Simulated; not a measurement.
# Nd2AlAs3: a trial structure relaxed, part 2 of 3

Aim: relax a trial structure of Nd2AlAs3 and see where it ends.

DFT PBE, scalar-relativistic, plane waves, PAW; 4f electrons in the core of a trivalent norm-conserving potential.

### Step 4. Final relaxation

The end of the coarse run is made exact in the group found at a tolerance of 0.06 Å and reduced to its primitive cell.

input.yaml reads:

```yaml
crystal:
  lattice:
    - [6.6463622407, 0.0, 0.0]
    - [-3.3231811204, 5.7559185432, 0.0]
    - [0.0, 0.0, 4.4347052443]
  atoms:
    - { symbol: Nd, position: [0.3333333333, 0.6666666667, 0.0] }
    - { symbol: Nd, position: [0.6666666667, 0.3333333333, 0.0] }
    - { symbol: Al, position: [0.0, 0.0, 0.0] }
    - { symbol: As, position: [0.5, 0.0, 0.5] }
    - { symbol: As, position: [0.5, 0.5, 0.5] }
    - { symbol: As, position: [0.0, 0.5, 0.5] }
basis:
  ecutwfc: 660
kpoints:
  mp_grid: { grid: [6, 6, 8] }
hamiltonian:
  xc: pbe
  pseudopotentials:
    kind: paw
    paw: { Nd: "pseudopotentials/pbe/nc/lanthanide_3plus/Nd.nc.paw" }
scf:
  occupations: { method: gaussian, width: 0.1 }
output:
  forces: true
  stress: true
  eigenvalues: true
relax:
  adjacent_minimum: "off"
  f_tol: 0.01
  max_steps: 80
  cell: { stress_tol: 0.05 }
```

On the command line:

```
> dft run input.yaml --threads 1 --pin off --max-ram 2560MiB --backend cpu --events-out ev --progress --plain --runs-dir out
```

Standard output:

```text
Warning: RAYON_NUM_THREADS=1 ignored (pool sized by the plan → 1); use --threads N
Nd: read from a norm-conserving record beside PAW files; such a site has no one-centre terms, and under a hybrid no exact exchange with its core (scaled_semilocal), whatever hamiltonian.pseudopotentials.frozen_core_exchange says
Engine: dft, x86_64-unknown-linux-gnu
Pseudopotentials: kind: paw
Pseudopotential: Nd, nc, valence charge 11, recommended cutoff 653.07327 eV (normal), <dir>
Pseudopotential: Al, paw, valence charge 3, recommended cutoff 420 eV (normal), Al.paw
Pseudopotential: As, paw, valence charge 15, recommended cutoff 420 eV (normal), As.paw
Functional definition: PBE
  parameter kappa = 0.804
  parameter beta = 0.06672455060314922
  exchange = pbe_x(kappa = kappa, mu = beta*pi^2/3)
  correlation = pbe_c(beta = beta)
Crystal: 6 atoms, lattice volume = 169.654 Å³
Basis set: ecut = 660 eV, 6523 PW (Γ), exchange–correlation on 120×120×80 points (8 copies of the dense FFT grid, shifted against one another)
Bands: 42, of which v1, the nominal top of the filled ones, is band 35 counted from 1 (34 counted from 0)
Symmetry: 24 space group operations
Space group: P6/mmm (ITA 191), of the structure as read, at distance tolerance 5.5e-5 Å
k-points: 35 of 288
Non-local potential: Nd, projectors of the file, l = 0: 2, l = 1: 2, l = 2: 2, l = 3: 1
Non-local potential: Al, projectors of the file, l = 0: 2, l = 1: 2, l = 2: 1
Non-local potential: As, projectors of the file, l = 0: 2, l = 1: 2, l = 2: 3, l = 3: 1
PAW form: soft (Blöchl's): semilocal exchange-correlation on the pseudo side does not see the compensation charge
PAW one-centre angular grid: Al, 110 points (default); XC on 64 Gauss nodes
PAW one-centre angular grid: As, 590 points (default); XC on 64 Gauss nodes
Initial density: superposition of atomic densities (chi_scale 0.1, normalization cell, long waves kept (reshape's long-wave potential 0.00 eV rms))
Initial wavefunctions: pseudopotential atomic-orbital guess
Functional: x = pbe(κ = 0.804, μ = 0.2195149727645171), c = pbe(β = 0.06672455060314922)
SCF iter   1: F=—  HF=-17191.621977 eV  |F-HF|=—  |Δ(HF+E_count)|=         —  Δρ=4.51e-2  dr2=1.01e1  ethr=3.10e-3  ⟨swp⟩=6.3  Hψ=5403  notcnv=0
preconditioner: auto → Kerker (q_TF=auto, 2.354 Å⁻¹)  [metal: Δε(μ)=0.012 eV  Ē_g=5.844 eV  σ=0.100 eV  W_gap=0.07  n_scr=32 (ndim 8)  ℏωp=14.0 eV  f_vac=0.000  D(μ)=2.21/eV (n_scr^D=8)]
SCF iter   2: F=—  HF=-17189.708127 eV  |F-HF|=—  |Δ(HF+E_count)|=    1.91e0  Δρ=2.34e-2  dr2=3.19e0  ethr=3.10e-3  ⟨swp⟩=3.0  Hψ=2530  notcnv=0  defer=58
SCF iter   3: F=—  HF=-17188.831012 eV  |F-HF|=—  |Δ(HF+E_count)|=   8.77e-1  Δρ=7.67e-3  dr2=4.68e-1  ethr=3.10e-3  ⟨swp⟩=3.9  Hψ=3053  notcnv=0  defer=58
SCF iter   4: F=—  HF=-17188.692348 eV  |F-HF|=—  |Δ(HF+E_count)|=   1.39e-1  Δρ=3.48e-3  dr2=1.06e-1  ethr=6.69e-4  ⟨swp⟩=3.2  Hψ=3080  notcnv=0  defer=56
SCF iter   5: F=—  HF=-17188.667111 eV  |F-HF|=—  |Δ(HF+E_count)|=   2.52e-2  Δρ=1.84e-3  dr2=1.12e-2  ethr=1.52e-4  ⟨swp⟩=2.0  Hψ=1873  notcnv=0  defer=56
SCF iter   6: F=—  HF=-17188.667667 eV  |F-HF|=—  |Δ(HF+E_count)|=   5.56e-4  Δρ=5.78e-4  dr2=2.12e-3  ethr=1.60e-5  ⟨swp⟩=2.1  Hψ=2064  notcnv=0  defer=55
SCF iter   7: F=—  HF=-17188.667938 eV  |F-HF|=—  |Δ(HF+E_count)|=   2.71e-4  Δρ=1.81e-4  dr2=1.10e-4  ethr=3.02e-6  ⟨swp⟩=2.0  Hψ=1837  notcnv=0  defer=55
SCF iter   8: F=—  HF=-17188.667959 eV  |F-HF|=—  |Δ(HF+E_count)|=   2.11e-5  Δρ=4.48e-5  dr2=4.16e-6  ethr=1.57e-7  ⟨swp⟩=2.1  Hψ=2642  notcnv=0  defer=55
SCF iter   9: F=—  HF=-17188.667835 eV  |F-HF|=—  |Δ(HF+E_count)|=   1.24e-4  Δρ=1.22e-5  dr2=4.33e-7  ethr=5.94e-9  ⟨swp⟩=2.7  Hψ=2693  notcnv=0  defer=56
SCF iter  10: F=-17188.667835 eV  HF=-17188.667835 eV  |F-HF|=5.54e-9  |Δ(HF+E_count)|=   1.69e-7  Δρ=2.83e-6  dr2=1.97e-8  ethr=1.43e-10  ⟨swp⟩=12.5  Hψ=7726  notcnv=0
SCF 1 converged in 10 iterations: F = -17188.667835 eV  dr2 = 1.97e-8
relax step   1: F+E_penalty+E_count = -17188.66783523 eV  Δ(F+E_penalty+E_count) = +0.000e0 eV  max|allowed force component| = 3.161e-17 eV/Å  Δτ_max = 0.0000 Å  P = -0.080 GPa  Ω = 169.654 Å³  (10 SCF iters, dr2 threshold 1.00e-7 eV, accepted)
Crystal: 6 atoms, lattice volume = 168.862 Å³
Basis set: ecut = 660 eV, 6529 PW (Γ), exchange–correlation on 120×120×80 points (8 copies of the dense FFT grid, shifted against one another)
Initial density: handed on by an earlier stage of this run
Initial wavefunctions: those handed on with the density
iter 1 solved again at ethr=3.24e-5 eV; its pass at ethr=3.10e-3 eV (dr2=2.27e-2 eV) is discarded
SCF iter   1: F=—  HF=-17188.698280 eV  |F-HF|=—  |Δ(HF+E_count)|=         —  Δρ=2.06e-3  dr2=2.24e-2  ethr=3.24e-5  ⟨swp⟩=2.0  Hψ=7806  notcnv=0
preconditioner: auto → LDOS  [metal: Δε(μ)=0.115 eV  Ē_g=6.113 eV  σ=0.100 eV  W_gap=0.46  n_scr=32 (ndim 8)  ℏωp=14.0 eV  f_vac=0.012  D(μ)=1.51/eV (n_scr^D=6)  β→1.0]
SCF iter   2: F=—  HF=-17188.694764 eV  |F-HF|=—  |Δ(HF+E_count)|=   3.52e-3  Δρ=1.09e-3  dr2=7.15e-3  ethr=3.20e-5  ⟨swp⟩=2.0  Hψ=1899  notcnv=0
SCF iter   3: F=—  HF=-17188.693108 eV  |F-HF|=—  |Δ(HF+E_count)|=   1.66e-3  Δρ=1.95e-4  dr2=1.80e-4  ethr=1.02e-5  ⟨swp⟩=2.0  Hψ=1901  notcnv=0
SCF iter   4: F=—  HF=-17188.692939 eV  |F-HF|=—  |Δ(HF+E_count)|=   1.68e-4  Δρ=5.84e-5  dr2=6.68e-6  ethr=2.57e-7  ⟨swp⟩=2.0  Hψ=2647  notcnv=0
SCF iter   5: F=-17188.692935 eV  HF=-17188.692935 eV  |F-HF|=5.40e-7  |Δ(HF+E_count)|=   4.43e-6  Δρ=1.86e-5  dr2=4.99e-7  ethr=8.57e-10  ⟨swp⟩=8.7  Hψ=7148  notcnv=0
SCF 2 converged in 5 iterations: F = -17188.692935 eV  dr2 = 4.99e-7
relax step   2: F+E_penalty+E_count = -17188.69293526 eV  Δ(F+E_penalty+E_count) = -2.510e-2 eV  max|allowed force component| = 1.850e-17 eV/Å  Δτ_max = 0.0000 Å  P = -0.599 GPa  Ω = 168.862 Å³  energy of the carried Pulay correction = +1.307e-5 eV  (5 SCF iters, dr2 threshold 6.00e-7 eV, accepted)
Crystal: 6 atoms, lattice volume = 158.759 Å³
Basis set: ecut = 660 eV, 6097 PW (Γ), exchange–correlation on 120×120×80 points (8 copies of the dense FFT grid, shifted against one another)
iter 1 solved again at ethr=7.17e-4 eV; its pass at ethr=3.10e-3 eV (dr2=5.02e-1 eV) is discarded
SCF iter   1: F=—  HF=-17188.851485 eV  |F-HF|=—  |Δ(HF+E_count)|=         —  Δρ=9.47e-3  dr2=5.05e-1  ethr=7.17e-4  ⟨swp⟩=1.1  Hψ=8596  notcnv=0
preconditioner: auto → LDOS  [metal: Δε(μ)=0.040 eV  Ē_g=6.186 eV  σ=0.100 eV  W_gap=0.22  n_scr=32 (ndim 8)  ℏωp=14.4 eV  f_vac=0.013  D(μ)=2.09/eV (n_scr^D=8)  β→1.0]
SCF iter   2: F=—  HF=-17188.759514 eV  |F-HF|=—  |Δ(HF+E_count)|=   9.20e-2  Δρ=4.14e-3  dr2=9.45e-2  ethr=7.17e-4  ⟨swp⟩=3.1  Hψ=2321  notcnv=0
SCF iter   3: F=—  HF=-17188.738356 eV  |F-HF|=—  |Δ(HF+E_count)|=   2.12e-2  Δρ=6.21e-4  dr2=1.53e-3  ethr=1.35e-4  ⟨swp⟩=2.1  Hψ=2261  notcnv=0  defer=32
SCF iter   4: F=—  HF=-17188.738018 eV  |F-HF|=—  |Δ(HF+E_count)|=   3.38e-4  Δρ=1.82e-4  dr2=5.03e-5  ethr=2.18e-6  ⟨swp⟩=2.0  Hψ=2659  notcnv=0  defer=32
SCF iter   5: F=—  HF=-17188.737859 eV  |F-HF|=—  |Δ(HF+E_count)|=   1.59e-4  Δρ=5.79e-5  dr2=4.06e-6  ethr=7.18e-8  ⟨swp⟩=2.9  Hψ=2626  notcnv=0  defer=32
SCF iter   6: F=-17188.737862 eV  HF=-17188.737862 eV  |F-HF|=1.43e-7  |Δ(HF+E_count)|=   3.60e-6  Δρ=1.26e-5  dr2=1.96e-7  ethr=8.57e-10  ⟨swp⟩=10.1  Hψ=7165  notcnv=0
SCF 3 converged in 6 iterations: F = -17188.737862 eV  dr2 = 1.96e-7
relax step   3: F+E_penalty+E_count = -17188.73786247 eV  Δ(F+E_penalty+E_count) = -4.493e-2 eV  max|allowed force component| = 6.476e-17 eV/Å  Δτ_max = 0.0000 Å  P = +0.224 GPa  Ω = 158.759 Å³  energy of the carried Pulay correction = +1.577e-4 eV  (6 SCF iters, dr2 threshold 6.00e-7 eV, accepted)
[... from here on, the SCF cycles and remarks between the steps are left out ...]
relax step   4: F+E_penalty+E_count = -17188.74409218 eV  Δ(F+E_penalty+E_count) = -6.230e-3 eV  max|allowed force component| = 3.469e-17 eV/Å  Δτ_max = 0.0000 Å  P = +0.132 GPa  Ω = 157.365 Å³  energy of the carried Pulay correction = +1.793e-4 eV  (5 SCF iters, dr2 threshold 6.00e-7 eV, accepted)
relax step   5: F+E_penalty+E_count = -17188.75967257 eV  Δ(F+E_penalty+E_count) = -1.558e-2 eV  max|allowed force component| = 2.621e-17 eV/Å  Δτ_max = 0.0000 Å  P = -0.088 GPa  Ω = 154.379 Å³  energy of the carried Pulay correction = +2.267e-4 eV  (6 SCF iters, dr2 threshold 6.00e-7 eV, accepted)
relax step   6: F+E_penalty+E_count = -17188.76040144 eV  Δ(F+E_penalty+E_count) = -7.289e-4 eV  max|allowed force component| = 9.098e-17 eV/Å  Δτ_max = 0.0000 Å  P = +1.066 GPa  Ω = 147.299 Å³  energy of the carried Pulay correction = +3.388e-4 eV  (7 SCF iters, dr2 threshold 1.65e-7 eV, accepted)
relax step   7: F+E_penalty+E_count = -17188.76943179 eV  Δ(F+E_penalty+E_count) = -9.030e-3 eV  max|allowed force component| = 7.401e-17 eV/Å  Δτ_max = 0.0000 Å  P = -0.147 GPa  Ω = 153.375 Å³  energy of the carried Pulay correction = +2.429e-4 eV  (6 SCF iters, dr2 threshold 6.00e-7 eV, accepted)
relax step   8: F+E_penalty+E_count = -17188.78508797 eV  Δ(F+E_penalty+E_count) = -1.566e-2 eV  max|allowed force component| = 6.476e-17 eV/Å  Δτ_max = 0.0000 Å  P = -0.166 GPa  Ω = 152.046 Å³  energy of the carried Pulay correction = +2.646e-4 eV  (6 SCF iters, dr2 threshold 6.00e-7 eV, accepted)
relax step   9: F+E_penalty+E_count = -17188.78772463 eV  Δ(F+E_penalty+E_count) = -2.637e-3 eV  max|allowed force component| = 6.322e-17 eV/Å  Δτ_max = 0.0000 Å  P = +0.007 GPa  Ω = 150.798 Å³  energy of the carried Pulay correction = +2.845e-4 eV  (6 SCF iters, dr2 threshold 3.06e-7 eV, accepted)
relax step  10: F+E_penalty+E_count = -17188.78801306 eV  Δ(F+E_penalty+E_count) = -2.884e-4 eV  max|allowed force component| = 8.172e-17 eV/Å  Δτ_max = 0.0000 Å  P = +0.003 GPa  Ω = 150.985 Å³  energy of the carried Pulay correction = +2.814e-4 eV  (5 SCF iters, dr2 threshold 4.88e-8 eV, accepted)
relax step  11: F+E_penalty+E_count = -17188.78925634 eV  Δ(F+E_penalty+E_count) = -1.243e-3 eV  max|allowed force component| = 2.621e-17 eV/Å  Δτ_max = 0.0000 Å  P = +0.027 GPa  Ω = 150.985 Å³  stress off target by 6.02e-2 GPa  SCF on the basis re-selected at this cell (its energy is not comparable with the rows above)  (5 SCF iters)
relax step  12: F+E_penalty+E_count = -17188.78926974 eV  Δ(F+E_penalty+E_count) = -1.341e-5 eV  max|allowed force component| = 5.551e-17 eV/Å  Δτ_max = 0.0000 Å  P = +0.000 GPa  Ω = 151.018 Å³  energy of the carried Pulay correction = -4.258e-7 eV  (4 SCF iters, dr2 threshold 9.05e-9 eV, accepted)
iter 1 solved again at ethr=9.27e-8 eV; its pass at ethr=3.10e-3 eV (dr2=6.49e-5 eV) is discarded
SCF iter   1: F=—  HF=-17188.789300 eV  |F-HF|=—  |Δ(HF+E_count)|=         —  Δρ=9.44e-7  dr2=7.81e-10  ethr=9.27e-8  ⟨swp⟩=3.5  Hψ=9886  notcnv=0
eigensolver tolerance schedule: the retry pair's looser diagonalisation over-reported the residual by 83141.08 of it (diagonalisation noise at an unbounded share of the residual, at the tolerance the schedule requests for it); recorded, not acted on — ethr = c·dr2/N_el stays at c = 1.0e-1
SCF iter   2: F=—  HF=-17188.789270 eV  |F-HF|=—  |Δ(HF+E_count)|=   3.02e-5  Δρ=4.67e-7  dr2=2.39e-10  ethr=1.12e-12  ⟨swp⟩=4.1  Hψ=4657  notcnv=0
SCF iter   3: F=-17188.789270 eV  HF=-17188.789270 eV  |F-HF|=2.18e-11  |Δ(HF+E_count)|=  3.64e-11  Δρ=1.67e-7  dr2=4.41e-11  ethr=1.00e-12  ⟨swp⟩=4.9  Hψ=7305  notcnv=0
SCF 13 converged in 3 iterations: F = -17188.789270 eV  dr2 = 4.41e-11
relax step  13: F+E_penalty+E_count = -17188.78927016 eV  Δ(F+E_penalty+E_count) = -4.118e-7 eV  max|allowed force component| = 5.551e-17 eV/Å  Δτ_max = 0.0000 Å  P = +0.000 GPa  Ω = 151.018 Å³  stress off target by 2.40e-3 GPa  SCF on the basis re-selected at this cell (its energy is not comparable with the rows above)  (3 SCF iters)
basis re-selected at this cell: Δ(F+E_penalty+E_count) = -4.118e-7 eV, ΔP = +0.000 GPa vs the last step (what re-selecting the basis moved, of the pressure what is left beyond the Pulay correction that the steps carried, after the strain that the cell walked since its last selection, with what the two solves' SCF thresholds leave and, on support functions, any second-order correction that the steps lacked; it is no measure of the basis error at this ecutwfc). This SCF's stress stands 2.40e-3 GPa from its target on what of the cell is left free (relax.cell.stress_tol is 5.00e-2 GPa) and its largest allowed force component is 5.55e-17 eV/Å (relax.f_tol is 1.00e-2 eV/Å): within both
SCF converged after 3 iterations
Free energy (F): -17188.789270 eV
Harris-Foulkes:  -17188.789270 eV  (|F-HF|=2.18e-11)
Internal energy: -17188.777655 eV  (E = F + TS)
E sigma→0 (E₀):  -17188.783462 eV
Entropy (-TS):   -0.011615 eV (-1.936 meV/atom)
Fermi energy:    10.038676 eV
--- Per-component energies (eV) ---
  E_band       = -849.668816
  E_kinetic    = 811.293495
  E_local      = -7380.108746  (includes V_loc(G=0)·N_el)
  E_nonlocal   = -1896.113389
  E_hartree    = 3774.379874
  E_xc         = -786.584586
  E_vxc        = -626.733526  (∫ρ·V_xc dr)
  E_paw        = -5972.160099  (= ΣΔE_a)
  E_vpaw       = 693.233305  (= ΣTr[D̂ρ^β])
  E_aug_tail   = -0.000013  (compensation charges beyond the density's cutoff)
  E_ewald      = -5739.484190
  E_smearing   = -0.011615  (= −TS)
  E_closure    = -0.000000  (closes the sum)
  Σ components = -17188.789270   (vs F -17188.789270, Δ=0.00e0)
--- Forces (eV/Å), atoms counted from 1 ---
  atom   1  Nd    -0.00000000     0.00000000     0.00000000
  atom   2  Nd     0.00000000    -0.00000000     0.00000000
  atom   3  Al     0.00000000     0.00000000     0.00000000
  atom   4  As     0.00000000    -0.00000000     0.00000000
  atom   5  As     0.00000000     0.00000000     0.00000000
  atom   6  As     0.00000000    -0.00000000     0.00000000
  max |Σ_I F_I| component: 9.25e-18 eV/Å
--- Stress (GPa, compression-positive) ---
       -0.000652      -0.000000       0.000000
       -0.000000      -0.000652       0.000000
        0.000000       0.000000       0.002401
  P = ⅓ Tr σ = 0.0004 GPa (0.004 kbar)
--- Band table (eV; the first three rows and the last of 35) ---
  k-point 0: bands = ["-27.6759", "-27.5225", "-25.6320", "-25.6272", "-25.6272", "-25.6017", "-25.6017", "-25.5843", "-25.5214", "-25.5061", "-25.5061", "-25.4822", "-25.4822", "-25.4771", "-25.4616", "-25.4478", "-25.4478", "-9.2049", "-9.2049", "-8.9847", "-8.7050", "-8.4756", "-8.4756", "-2.5104", "0.9549", "0.9549", "4.0403", "5.3979", "6.5262", "6.5262", "7.4239", "7.4239", "7.6689", "10.3711", "10.3711", "11.6272", "11.9948", "11.9948", "12.1015", "12.1015", "13.1365", "13.2251"]
  k-point 1: bands = ["-27.6754", "-27.5229", "-25.6321", "-25.6272", "-25.6272", "-25.6017", "-25.6017", "-25.5843", "-25.5206", "-25.5061", "-25.5061", "-25.4822", "-25.4822", "-25.4771", "-25.4620", "-25.4477", "-25.4477", "-9.2020", "-9.2020", "-9.0133", "-8.7171", "-8.4744", "-8.4744", "-2.3961", "0.8924", "0.8924", "4.1748", "5.2941", "6.5320", "6.5320", "7.5621", "7.6167", "7.6167", "10.0286", "10.0286", "11.6979", "12.1483", "12.1483", "12.5112", "12.5112", "12.5893", "13.2419"]
  k-point 2: bands = ["-27.6741", "-27.5239", "-25.6322", "-25.6272", "-25.6272", "-25.6017", "-25.6017", "-25.5843", "-25.5185", "-25.5061", "-25.5061", "-25.4822", "-25.4822", "-25.4771", "-25.4628", "-25.4477", "-25.4477", "-9.1950", "-9.1950", "-9.0803", "-8.7460", "-8.4716", "-8.4716", "-2.1071", "0.7496", "0.7496", "4.5300", "4.9735", "6.5444", "6.5444", "7.4445", "8.1061", "8.1061", "9.5403", "9.5403", "11.5984", "11.9273", "12.2997", "12.2997", "13.2186", "13.2186", "13.2832"]
  k-point 34: bands = ["-27.5993", "-27.5993", "-25.6237", "-25.6192", "-25.6192", "-25.6042", "-25.6032", "-25.6032", "-25.5107", "-25.5107", "-25.5053", "-25.4830", "-25.4799", "-25.4799", "-25.4562", "-25.4562", "-25.4485", "-9.2854", "-8.9793", "-8.9793", "-8.8341", "-8.8341", "-8.3558", "-0.8169", "-0.8169", "0.3131", "5.7558", "6.7120", "6.7120", "7.1190", "7.1190", "7.4372", "8.6999", "10.4407", "10.4532", "10.4532", "10.8797", "10.8797", "10.9277", "10.9277", "12.5246", "12.7627"]
--- Relaxed structure (11 steps of the walk, 11 accepted, 2 SCFs on fresh bases) ---
  F+E_penalty+E_count = -17188.78927016 eV   max|allowed force component| = 5.551e-17 eV/Å   (the final SCF, on the basis selected at the relaxed cell)
  cell:  # Å, volume = 151.0182 Å³
    - [5.89215816397107, 2.5591657737407424e-11, 0.0]
    - [-2.946079082007698, 5.102758653102027, 0.0]
    - [0.0, 0.0, 5.022846811102087]
  atoms:
    - { symbol: Nd, position: [0.33333333333333326, 0.6666666666666666, 0.0] }
    - { symbol: Nd, position: [0.6666666666666667, 0.33333333333333337, 0.0] }
    - { symbol: Al, position: [2.593178545464064e-35, 3.4854159411787898e-37, 0.0] }
    - { symbol: As, position: [0.49999999999999994, 0.0, 0.4999999999999999] }
    - { symbol: As, position: [0.49999999999999994, 0.49999999999999994, 0.4999999999999999] }
    - { symbol: As, position: [0.0, 0.49999999999999994, 0.4999999999999999] }
```

Wall time 12 min (1 thread of Intel Xeon at 2.50GHz (Skylake/Cascade Lake), shared host); peak memory 0.74 GiB.

Relaxation path:

| step | energy from step 1 (eV/cell) | largest force component (eV/Å) | pressure (GPa) | volume (Å³) |
| --- | --- | --- | --- | --- |
| 1 | 0.0000 | 0.0000 | -0.08 | 169.65 |
| 2 | -0.0251 | 0.0000 | -0.60 | 168.86 |
| 3 | -0.0700 | 0.0000 | 0.22 | 158.76 |
| 4 | -0.0763 | 0.0000 | 0.13 | 157.36 |
| 5 | -0.0918 | 0.0000 | -0.09 | 154.38 |
| 6 | -0.0926 | 0.0000 | 1.07 | 147.30 |
| 7 | -0.1016 | 0.0000 | -0.15 | 153.37 |
| 8 | -0.1173 | 0.0000 | -0.17 | 152.05 |
| 9 | -0.1199 | 0.0000 | 0.01 | 150.80 |
| 10 | -0.1202 | 0.0000 | 0.00 | 150.99 |
| 11 | -0.1214 | 0.0000 | 0.03 | 150.99 |
| 12 | -0.1214 | 0.0000 | 0.00 | 151.02 |
| 13 | -0.1214 | 0.0000 | 0.00 | 151.02 |

Step 1 is the start. Steps 11, 13 each repeat the geometry before them on a plane-wave basis chosen anew, so the energy can jump there without any move.

|  | before | after | change |
| --- | --- | --- | --- |
| a (Å) | 6.646 | 5.892 | -11.3 % |
| b (Å) | 6.646 | 5.892 | -11.3 % |
| c (Å) | 4.435 | 5.023 | +13.3 % |
| volume (Å³/atom) | 28.28 | 25.17 | -11.0 % |
| shortest distance (Å) | 2.932 | 2.946 | +0.5 % |
| space group (0.01 Å) | P6/mmm | P6/mmm | same |

The run keeps the 24 symmetry operations of the start, so it could not have lowered the symmetry.

(Continued in part 3 of 3.)
